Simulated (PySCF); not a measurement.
# C₆CoN₆ (-2): ligand-field states

What do calculations give for the ligand-field states of C₆CoN₆ (-2)?

Programs: PySCF 2.14.0, with routines of our own; each step states its level. All values are computed. Atoms count from 0.

## 1. The system as given

13 atoms, charge -2, states of the metal's open shell are computed; geometry from: model geometry, bond lengths from ionic radii.

## 2. Ligand-field states: state-averaged CASSCF in water

Job settings and geometry (Å):

```
{"job": {"kind": "lf", "basis": {"metal": "x2c-TZVPall", "ligand": "x2c-SVPall"}, "nevpt": true, "solvent": "water"}, "charge": -2, "metal": "Co", "open_shell": "d5"}
Co     0.000000     0.000000     0.000000
C      0.000000     0.000000     1.930000
N      0.000000     0.000000     3.095000
C      0.000000     0.000000    -1.930000
N      0.000000     0.000000    -3.095000
C      1.930000     0.000000     0.000000
N      3.095000     0.000000     0.000000
C     -1.930000     0.000000     0.000000
N     -3.095000     0.000000     0.000000
C      0.000000     1.930000     0.000000
N      0.000000     3.095000     0.000000
C     -0.000000    -1.930000     0.000000
N     -0.000000    -3.095000     0.000000
```

Method: state-averaged CASSCF of the metal d shell, SC-NEVPT2 on the averaged canonical orbitals, state-interaction spin-orbit coupling.

Command:

```console
$ OMP_NUM_THREADS=1 python lf_run.py task.json out
```

The driver reads the jobs from task.json and runs them one after another.

The log of the run:

```text
basis functions 216, electrons 107, active (5e, 5o)
stage 1: DIIS on the effective Fock matrix, level shift 0.30
cycle   1  E = -1934.1808201705  dE = -1.934e+03  max|g| = 3.736e+00
cycle   2  E = -1941.8827573112  dE = -7.702e+00  max|g| = 1.713e+00
cycle   3  E = -1944.7077481978  dE = -2.825e+00  max|g| = 1.129e+00
cycle   4  E = -1944.4598295949  dE =  2.479e-01  max|g| = 2.658e-01
cycle   5  E = -1944.2048932097  dE =  2.549e-01  max|g| = 4.190e-01
cycle   6  E = -1944.3280722912  dE = -1.232e-01  max|g| = 2.431e-01
cycle   7  E = -1944.1558584029  dE =  1.722e-01  max|g| = 3.872e-01
cycle   8  E = -1944.3564719301  dE = -2.006e-01  max|g| = 2.784e-01
cycle   9  E = -1944.1546286639  dE =  2.018e-01  max|g| = 4.891e-01
cycle  10  E = -1944.4122437616  dE = -2.576e-01  max|g| = 2.363e-01
cycle  11  E = -1944.1111852413  dE =  3.011e-01  max|g| = 5.299e-01
cycle  12  E = -1944.4505641129  dE = -3.394e-01  max|g| = 2.107e-01
cycle  13  E = -1944.1811602828  dE =  2.694e-01  max|g| = 4.659e-01
cycle  14  E = -1944.4622919261  dE = -2.811e-01  max|g| = 2.121e-01
cycle  15  E = -1944.0428853470  dE =  4.194e-01  max|g| = 5.606e-01
stage 2: quasi-Newton rotations from the point of smallest gradient
cycle  17  E = -1944.5879638197  dE = -1.374e-01  max|g| = 3.204e-01
cycle  18  E = -1944.8214329632  dE = -2.335e-01  max|g| = 3.491e-01
cycle  20  E = -1945.1887545609  dE = -3.673e-01  max|g| = 2.819e-01
cycle  21  E = -1945.2921761343  dE = -1.034e-01  max|g| = 2.010e-01
cycle  24  E = -1945.3222182514  dE = -3.004e-02  max|g| = 1.156e-01
cycle  25  E = -1945.3363131917  dE = -1.409e-02  max|g| = 1.841e-02
cycle  26  E = -1945.3378396553  dE = -1.526e-03  max|g| = 1.147e-02
cycle  27  E = -1945.3379405239  dE = -1.009e-04  max|g| = 4.225e-03
cycle  28  E = -1945.3379780985  dE = -3.757e-05  max|g| = 1.081e-03
cycle  29  E = -1945.3379799851  dE = -1.887e-06  max|g| = 2.477e-04
cycle  30  E = -1945.3379803423  dE = -3.572e-07  max|g| = 9.013e-05
cycle  31  E = -1945.3379804012  dE = -5.888e-08  max|g| = 4.077e-05
cycle  32  E = -1945.3379804047  dE = -3.515e-09  max|g| = 7.155e-06
converged average energy = -1945.3379804047

 mult deg   label        CASSCF/cm-1   NEVPT2/cm-1
   2   3   2T2g                0.0           0.0
   4   3   4T1g              270.7       52316.6
   4   3   4T2g             6801.7       57677.6
   2   3   2T1g            10549.6       62230.4
   2   1   2A2g            15461.2       66627.6
   2   3   2T2g            17369.9       68376.8
   2   3   2T2g            23930.4       70002.7
   2   2   2Eg             20530.6       71170.5
   2   3   2T1g            25012.9       75945.8
   2   1   2A1g            30475.2       83387.7
   6   1   6A1g             1613.0       84030.4
   2   2   2Eg             36806.9       99642.8
   4   1   4A1g            22896.2      101466.6
   4   2   4Eg             24966.7      101756.6
   2   1   2A1g            34468.8      107826.5
   4   1   4A2g            37000.1      108654.6
   4   3   4T2g            34085.2      112381.1
   4   2   4Eg             34638.0      112667.3
   2   3   2T2g            42253.0      118443.7
   2   2   2Eg             45648.2      119095.9
   2   3   2T1g            48440.3      122658.2
   2   3   2T2g            48145.8      122982.2
   2   3   2T1g            49581.5      123179.1
   2   1   2A2g            49593.4      123309.3
   2   1   2A1g            51780.4      123414.6
   2   2   2Eg             56484.9      124300.4
   4   3   4T1g            49479.7      124876.5
   2   2   2Eg             64917.3      126001.8
   2   3   2T1g            62347.2      134670.2
   2   3   2T2g            64656.7      135662.6
   2   3   2T1g            75921.7      143680.1
   2   3   2T2g            81667.8      146933.2
   4   3   4T1g            76481.5      157779.0
   4   3   4T2g            83069.2      161097.3
   2   3   2T1g            87201.0      163819.6
   2   3   2T2g            96041.7      169094.8
   2   1   2A2g            91425.5      171071.7
   2   3   2T2g           100047.5      171595.4
   2   2   2Eg             97687.3      173933.9
   2   3   2T2g           155308.8      174460.5
   2   3   2T1g           108507.1      177033.6
   2   1   2A1g           108466.9      178791.3
   2   2   2Eg            129495.6      190529.5

spin-orbit levels / cm-1
      0.00  x2  2T2g 1.00
    941.09  x4  2T2g 1.00
  52806.84  x4  4T1g 1.00
  52834.73  x2  4T1g 1.00
  53006.96  x4  4T1g 1.00
  53123.26  x2  4T1g 1.00
  58223.41  x2  4T2g 1.00
  58240.83  x4  4T2g 1.00
  58364.05  x4  4T2g 1.00
  58440.37  x2  4T2g 1.00
  62730.93  x4  2T1g 1.00
  63096.34  x2  2T1g 1.00
  67262.80  x2  2A2g 0.99
  68852.82  x2  2T2g 0.99
  69101.47  x4  2T2g 0.99
  70452.71  x4  2T2g 0.99
  71011.61  x2  2T2g 0.99
  71817.69  x4  2Eg 1.00
  76555.12  x4  2T1g 1.00
  76650.47  x2  2T1g 1.00
```

Wall time 42 s (1 thread of Arm Neoverse V1, shared host); peak memory 0.6 GiB.

Warnings kept with the result: an active orbital is not mainly the metal shell.

An active orbital is only 66 % metal, under the run's own bar for a metal shell, so levels, ζ, ground spin and magnetism of this run may not be those of the metal's shell and are not read here.

## 3. Ligand-field states: state-averaged CASSCF (bond length × 0.92) in water

Job settings and geometry (Å):

```
{"job": {"kind": "lf", "basis": {"metal": "x2c-TZVPall", "ligand": "x2c-SVPall"}, "nevpt": true, "solvent": "water", "reuse": true}, "charge": -2, "metal": "Co", "open_shell": "d5"}
Co     0.000000     0.000000     0.000000
C      0.000000     0.000000     1.775600
N      0.000000     0.000000     2.940600
C      0.000000     0.000000    -1.775600
N      0.000000     0.000000    -2.940600
C      1.775600     0.000000     0.000000
N      2.940600     0.000000     0.000000
C     -1.775600     0.000000     0.000000
N     -2.940600     0.000000     0.000000
C      0.000000     1.775600     0.000000
N      0.000000     2.940600     0.000000
C     -0.000000    -1.775600     0.000000
N     -0.000000    -2.940600     0.000000
```

Level: state-averaged CASSCF of the metal d shell, SC-NEVPT2 on the averaged canonical orbitals, state-interaction spin-orbit coupling.

The log of the run:

```text
basis functions 216, electrons 107, active (5e, 5o)
start from the orbitals of the previous structure
stage 1: DIIS on the effective Fock matrix, level shift 0.30
cycle   1  E = -1922.3175225564  dE = -1.922e+03  max|g| = 1.214e+01
cycle   2  E = -1943.0927887768  dE = -2.078e+01  max|g| = 1.068e+00
cycle   3  E = -1943.2622597170  dE = -1.695e-01  max|g| = 7.430e-01
cycle   4  E = -1944.7534484658  dE = -1.491e+00  max|g| = 7.801e-01
cycle   5  E = -1944.6756418518  dE =  7.781e-02  max|g| = 7.352e-01
cycle   6  E = -1944.7315405820  dE = -5.590e-02  max|g| = 6.701e-01
cycle   7  E = -1945.0051864963  dE = -2.736e-01  max|g| = 2.863e-01
cycle   8  E = -1945.0053953660  dE = -2.089e-04  max|g| = 3.419e-01
cycle   9  E = -1944.9377082341  dE =  6.769e-02  max|g| = 4.041e-01
cycle  10  E = -1944.8439559390  dE =  9.375e-02  max|g| = 3.585e-01
cycle  11  E = -1944.8135550205  dE =  3.040e-02  max|g| = 3.164e-01
cycle  12  E = -1944.8120343324  dE =  1.521e-03  max|g| = 4.547e-01
cycle  13  E = -1944.8543247481  dE = -4.229e-02  max|g| = 4.308e-01
cycle  14  E = -1944.8924076387  dE = -3.808e-02  max|g| = 4.222e-01
cycle  15  E = -1944.9846666212  dE = -9.226e-02  max|g| = 3.811e-01
stage 2: quasi-Newton rotations from the point of smallest gradient
cycle  18  E = -1945.0612239058  dE = -5.604e-02  max|g| = 1.191e-01
cycle  19  E = -1945.1324571501  dE = -7.123e-02  max|g| = 9.082e-02
cycle  20  E = -1945.1396803229  dE = -7.223e-03  max|g| = 4.534e-02
cycle  21  E = -1945.1429720852  dE = -3.292e-03  max|g| = 7.935e-03
cycle  22  E = -1945.1431596464  dE = -1.876e-04  max|g| = 2.811e-03
cycle  23  E = -1945.1431950395  dE = -3.539e-05  max|g| = 1.810e-03
cycle  24  E = -1945.1431987960  dE = -3.756e-06  max|g| = 7.431e-04
cycle  25  E = -1945.1431992887  dE = -4.928e-07  max|g| = 1.601e-04
cycle  26  E = -1945.1431993313  dE = -4.255e-08  max|g| = 5.473e-05
cycle  27  E = -1945.1431993342  dE = -2.922e-09  max|g| = 2.463e-05
cycle  28  E = -1945.1431993344  dE = -1.944e-10  max|g| = 5.255e-06
converged average energy = -1945.1431993344

 mult deg   label        CASSCF/cm-1   NEVPT2/cm-1
   2   3   2T2g                0.0           0.0
   4   3   4T1g            19035.8       62112.4
   4   3   4T2g            25559.7       66937.2
   2   3   2T1g            28741.0       71198.9
   2   1   2A2g            32965.5       75169.6
   2   3   2T2g            35127.2       76827.7
   2   2   2Eg             37985.6       79144.0
   2   3   2T2g            41111.9       79892.3
   2   3   2T1g            43092.0       83509.6
   2   1   2A1g            48425.2       87030.8
   2   2   2Eg             59003.8      100904.9
   6   1   6A1g            36921.5      106031.1
   4   1   4A1g            56983.1      122698.5
   4   2   4Eg             59421.4      123343.9
   4   1   4A2g            71450.0      130349.1
   2   1   2A1g            67509.0      131678.2
   4   3   4T2g            66908.2      132191.0
   4   2   4Eg             67507.9      132264.7
   2   3   2T2g            74867.3      138226.1
   2   2   2Eg             77349.5      139530.3
   2   3   2T1g            80779.4      142070.0
   2   3   2T2g            80144.2      142480.6
   2   3   2T1g            82129.1      142857.5
   2   1   2A2g            82013.0      142868.4
   4   3   4T1g            81221.5      143104.4
   2   1   2A1g            83787.3      143562.0
   2   2   2Eg             86274.1      143797.2
   2   2   2Eg             94322.9      149112.6
   2   3   2T1g            93268.2      152847.8
   2   3   2T2g            96254.3      153782.8
   2   3   2T1g           108336.2      161624.0
   2   3   2T2g           113315.1      164907.1
   4   3   4T1g           120532.1      189999.9
   4   3   4T2g           127123.0      193748.9
   2   3   2T1g           130353.3      196923.5
   2   1   2A2g           134322.2      202104.0
   2   3   2T2g           138359.4      202365.4
   2   3   2T2g           142385.9      203942.8
   2   2   2Eg            140120.5      205156.4
   2   3   2T1g           149345.0      208804.6
   2   1   2A1g           150762.9      210970.1
   2   2   2Eg            169274.1      221415.2
   2   3   2T2g           204806.3      246851.1

spin-orbit levels / cm-1
      0.00  x2  2T2g 1.00
    875.79  x4  2T2g 1.00
  62559.54  x4  4T1g 0.99
  62587.62  x2  4T1g 1.00
  62758.45  x4  4T1g 1.00
  62875.05  x2  4T1g 1.00
  67425.29  x2  4T2g 1.00
  67441.67  x4  4T2g 0.99
  67590.74  x4  4T2g 1.00
  67679.05  x2  4T2g 1.00
  71658.87  x4  2T1g 1.00
  72012.60  x2  2T1g 1.00
  75758.77  x2  2A2g 0.99
  77280.84  x2  2T2g 0.99
  77505.91  x4  2T2g 1.00
  79747.40  x4  2Eg 1.00
  80296.65  x4  2T2g 1.00
  80842.58  x2  2T2g 1.00
  84103.27  x4  2T1g 1.00
  84124.74  x2  2T1g 1.00
```

Run time: 33 s. Hardware: 1 thread of Arm Neoverse V1, shared host; peak memory 0.61 GiB.

Warnings kept with the result: an active orbital is not mainly the metal shell.

An active orbital is only 66 % metal, under the run's own bar for a metal shell, so levels, ζ, ground spin and magnetism of this run may not be those of the metal's shell and are not read here.

## 4. Ligand-field states: state-averaged CASSCF (bond length × 0.95) in water

Job settings and geometry (Å):

```
{"job": {"kind": "lf", "basis": {"metal": "x2c-TZVPall", "ligand": "x2c-SVPall"}, "nevpt": true, "solvent": "water", "reuse": true}, "charge": -2, "metal": "Co", "open_shell": "d5"}
Co     0.000000     0.000000     0.000000
C      0.000000     0.000000     1.833500
N      0.000000     0.000000     2.998500
C      0.000000     0.000000    -1.833500
N      0.000000     0.000000    -2.998500
C      1.833500     0.000000     0.000000
N      2.998500     0.000000     0.000000
C     -1.833500     0.000000     0.000000
N     -2.998500     0.000000     0.000000
C      0.000000     1.833500     0.000000
N      0.000000     2.998500     0.000000
C     -0.000000    -1.833500     0.000000
N     -0.000000    -2.998500     0.000000
```

With the program's defaults for keys left out, this is: state-averaged CASSCF of the metal d shell, SC-NEVPT2 on the averaged canonical orbitals, state-interaction spin-orbit coupling.

The log of the run:

```text
basis functions 216, electrons 107, active (5e, 5o)
start from the orbitals of the previous structure
stage 1: DIIS on the effective Fock matrix, level shift 0.30
cycle   1  E = -1938.5153600944  dE = -1.939e+03  max|g| = 7.722e+00
cycle   2  E = -1943.8452024419  dE = -5.330e+00  max|g| = 4.808e-01
cycle   3  E = -1945.0338260451  dE = -1.189e+00  max|g| = 3.197e-01
cycle   4  E = -1945.0823403876  dE = -4.851e-02  max|g| = 4.087e-01
cycle   5  E = -1945.1963538637  dE = -1.140e-01  max|g| = 1.485e-01
cycle   6  E = -1945.2086480264  dE = -1.229e-02  max|g| = 1.211e-01
cycle   7  E = -1944.3467626656  dE =  8.619e-01  max|g| = 1.007e+00
cycle   8  E = -1943.1618239822  dE =  1.185e+00  max|g| = 1.268e+00
cycle   9  E = -1942.6951547282  dE =  4.667e-01  max|g| = 1.466e+00
cycle  10  E = -1942.6882915558  dE =  6.863e-03  max|g| = 1.464e+00
cycle  11  E = -1942.7240243568  dE = -3.573e-02  max|g| = 1.469e+00
cycle  12  E = -1942.7710559072  dE = -4.703e-02  max|g| = 1.460e+00
cycle  13  E = -1942.8357710680  dE = -6.472e-02  max|g| = 1.441e+00
cycle  14  E = -1942.8361169222  dE = -3.459e-04  max|g| = 1.438e+00
cycle  15  E = -1942.7937136061  dE =  4.240e-02  max|g| = 1.452e+00
stage 2: quasi-Newton rotations from the point of smallest gradient
cycle  18  E = -1945.2368801002  dE = -2.823e-02  max|g| = 2.516e-02
cycle  19  E = -1945.2386205973  dE = -1.740e-03  max|g| = 1.078e-02
cycle  20  E = -1945.2389079047  dE = -2.873e-04  max|g| = 1.981e-03
cycle  21  E = -1945.2389145809  dE = -6.676e-06  max|g| = 1.658e-03
cycle  22  E = -1945.2389205809  dE = -6.000e-06  max|g| = 2.105e-04
cycle  23  E = -1945.2389207862  dE = -2.053e-07  max|g| = 7.241e-05
cycle  24  E = -1945.2389208124  dE = -2.627e-08  max|g| = 1.790e-05
cycle  25  E = -1945.2389208137  dE = -1.293e-09  max|g| = 6.797e-06
converged average energy = -1945.2389208137

 mult deg   label        CASSCF/cm-1   NEVPT2/cm-1
   2   3   2T2g                0.0           0.0
   4   3   4T1g            11246.6       58040.6
   4   3   4T2g            17817.4       63074.2
   2   3   2T1g            21256.3       67531.7
   2   1   2A2g            25746.1       71657.2
   2   3   2T2g            27834.9       73386.0
   2   2   2Eg             30828.8       75844.4
   2   3   2T2g            34044.9       76291.8
   2   3   2T1g            35749.7       80384.5
   2   1   2A1g            41274.6       84294.5
   6   1   6A1g            22135.2       96589.6
   2   2   2Eg             50555.5      100180.6
   4   1   4A1g            42841.3      113749.8
   4   2   4Eg             45119.7      114247.7
   4   1   4A2g            57214.0      121288.5
   2   1   2A1g            53741.3      122876.2
   4   3   4T2g            53256.8      123804.2
   4   2   4Eg             53862.7      123954.1
   2   3   2T2g            61344.2      129905.3
   2   2   2Eg             64191.9      131023.3
   2   3   2T1g            67395.6      133905.0
   2   3   2T2g            66910.2      134360.2
   2   3   2T1g            68677.3      134624.8
   2   1   2A2g            68617.1      134703.2
   2   1   2A1g            70544.3      135279.3
   2   2   2Eg             73924.7      135296.2
   4   3   4T1g            68086.8      135376.6
   2   2   2Eg             81757.7      140184.8
   2   3   2T1g            80529.6      145311.3
   2   3   2T2g            83266.2      146241.4
   2   3   2T1g            95161.7      154197.2
   2   3   2T2g           100402.4      157561.7
   4   3   4T1g           101998.5      176424.3
   4   3   4T2g           108636.2      180046.2
   2   3   2T1g           112204.5      183219.0
   2   3   2T2g           120632.6      188740.3
   2   1   2A2g           116320.1      189068.7
   2   3   2T2g           124607.5      190490.9
   2   2   2Eg            122333.0      192125.0
   2   3   2T1g           132219.2      195630.8
   2   1   2A1g           133093.9      197744.4
   2   2   2Eg            152684.8      208806.4
   2   3   2T2g           183683.7      223177.2

spin-orbit levels / cm-1
      0.00  x2  2T2g 1.00
    908.90  x4  2T2g 1.00
  58508.97  x4  4T1g 0.99
  58537.31  x2  4T1g 1.00
  58709.25  x4  4T1g 1.00
  58826.19  x2  4T1g 1.00
  63588.49  x2  4T2g 1.00
  63605.41  x4  4T2g 0.99
  63747.14  x4  4T2g 1.00
  63832.05  x2  4T2g 1.00
  68011.64  x4  2T1g 1.00
  68371.82  x2  2T1g 1.00
  72269.27  x2  2A2g 0.99
  73856.47  x2  2T2g 0.99
  74088.41  x4  2T2g 1.00
  76469.52  x4  2Eg 1.00
  76714.93  x4  2T2g 1.00
  77272.56  x2  2T2g 1.00
  80991.50  x4  2T1g 1.00
  81036.48  x2  2T1g 1.00
```

It took 31 s on 1 thread of Arm Neoverse V1, shared host; peak memory 0.61 GiB.

Warnings kept with the result: an active orbital is not mainly the metal shell.

An active orbital is only 66 % metal, under the run's own bar for a metal shell, so levels, ζ, ground spin and magnetism of this run may not be those of the metal's shell and are not read here.

(Part 1 of 3 ends here.)
